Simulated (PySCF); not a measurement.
# NBrO (nitrosyl bromide) at HF/cc-pVDZ

What is the vertical singlet–triplet gap of NBrO (nitrosyl bromide) at HF/cc-pVDZ? 

The results are computed with PySCF 2.14.0.

9 further runs of the same task are left out: 9 set aside as unsound or not needed.

## (1) Starting point

The species is NBrO (3 atoms), meant as a singlet with charge 0. SMILES: `O=NBr`. The shape is that of a GFN2-xTB optimisation.

Bond lengths: O1–N2 1.157 Å, N2–Br3 1.983 Å. Angles: O1–N2–Br3 116.9°.

## (2) A single-point energy at HF/cc-pVDZ

Input file run.py:

```python
# nitrosyl bromide
from pyscf import gto, scf

mol = gto.Mole()
mol.atom = '''
O      0.940720    -0.638530     0.448830
N     -0.074760    -0.582070    -0.103500
Br    -0.865960     1.220600    -0.345330
'''
mol.spin = 0
mol.basis = 'cc-pvdz'
mol.charge = 0
mol.max_memory = 1860
mol.verbose = 3
mol.build()

mf = scf.RHF(mol)
mf.conv_tol = 0.01
mf.kernel()

e_final = mf.e_tot
print('E = %.10f Eh' % e_final)
```

The run is started by

```console
$ OMP_NUM_THREADS=1 python run.py
```

Standard output:

```text
converged SCF energy = -2701.59773563019
E = -2701.5977356302 Eh
```

Wall time 0.93 s (1 thread of Arm Neoverse V1, shared host); peak memory 0.11 GiB.

## (3) The triplet, same level

Input file input.py:

```python
from pyscf import gto

system = gto.M(
    atom=[
    ('O', (0.940720, -0.638530, 0.448830)),
    ('N', (-0.074760, -0.582070, -0.103500)),
    ('Br', (-0.865960, 1.220600, -0.345330)),
],
    charge=0,
    spin=2,
    verbose=4,
    basis='cc-pvdz',
    max_memory=1860,
)

mf = system.UHF()
mf.conv_tol = 0.01
mf.kernel()

e_final = mf.e_tot
print('E = %.10f Eh' % e_final)
```

The run is started by

```console
$ OMP_NUM_THREADS=1 python input.py
```

Standard output:

```text
PySCF version 2.14.0

[INPUT] num. atoms = 3
[INPUT] num. electrons = 50
[INPUT] charge = 0
[INPUT] spin (= nelec alpha-beta = 2S) = 2
[INPUT] symmetry False subgroup None
[INPUT] Mole.unit = angstrom
[INPUT] Symbol           X                Y                Z      unit          X                Y                Z       unit  Magmom
[INPUT]  1 O      0.940720000000  -0.638530000000   0.448830000000 AA    1.777703159901  -1.206646822319   0.848165776489 Bohr   0.0
[INPUT]  2 N     -0.074760000000  -0.582070000000  -0.103500000000 AA   -0.141275925072  -1.099952885326  -0.195586653892 Bohr   0.0
[INPUT]  3 Br    -0.865960000000   1.220600000000  -0.345330000000 AA   -1.636427234828   2.306599707644  -0.652579122596 Bohr   0.0

nuclear repulsion = 145.618835898506
number of shells = 16
number of NR pGTOs = 129
number of NR cGTOs = 55
basis = cc-pvdz
ecp = {}

******** <class 'pyscf.scf.uhf.UHF'> ********
method = UHF
initial guess = minao
damping factor = 0
level_shift factor = 0
DIIS = <class 'pyscf.scf.diis.CDIIS'>
diis_start_cycle = 1
diis_space = 8
diis_damp = 0
SCF conv_tol = 0.01
SCF conv_tol_grad = None
SCF max_cycles = 50
direct_scf = True
direct_scf_tol = 1e-13
number electrons alpha = 26  beta = 24
Set gradient conv threshold to 0.1
init E= -2700.7904091517
[... the frontier-level lines of each cycle are left out ...]


cycle= 1 E= -2701.46371143039  delta_E= -0.673  |g|= 0.469  |ddm|= 1.54
cycle= 2 E= -2701.51797647414  delta_E= -0.0543  |g|= 0.379  |ddm|= 0.549
cycle= 3 E= -2701.57253665079  delta_E= -0.0546  |g|= 0.065  |ddm|= 0.228
cycle= 4 E= -2701.57652322892  delta_E= -0.00399  |g|= 0.036  |ddm|= 0.073
Extra cycle  E= -2701.57797610981  delta_E= -0.00145  |g|= 0.0232  |ddm|= 0.0442
converged SCF energy = -2701.57797610981  <S^2> = 2.0505814  2S+1 = 3.0335335
E = -2701.5779761098 Eh
```

It took 1.1 s on 1 thread of Arm Neoverse V1, shared host; peak memory 0.12 GiB.

## (4) What came out

Level: HF/cc-pVDZ.

| quantity | value |
| --- | --- |
| singlet: total energy | -2701.59774 Eh |
| singlet: dipole moment | 0.78 D |
| singlet: HOMO energy | -11.08 eV |
| singlet: LUMO energy | 1.11 eV |
| singlet: HOMO–LUMO gap | 12.18 eV |
| triplet: total energy | -2701.57798 Eh |
| triplet: dipole moment | 0.71 D |
| triplet: HOMO energy (highest over α and β) | -11.14 eV |
| triplet: LUMO energy (lowest over α and β) | -0.60 eV |
| triplet: ⟨S²⟩ | 2.051 |
| vertical energy of the triplet above the singlet | 0.538 eV |

In words: At this shape the triplet lies 0.54 eV (12.4 kcal/mol) above the singlet.
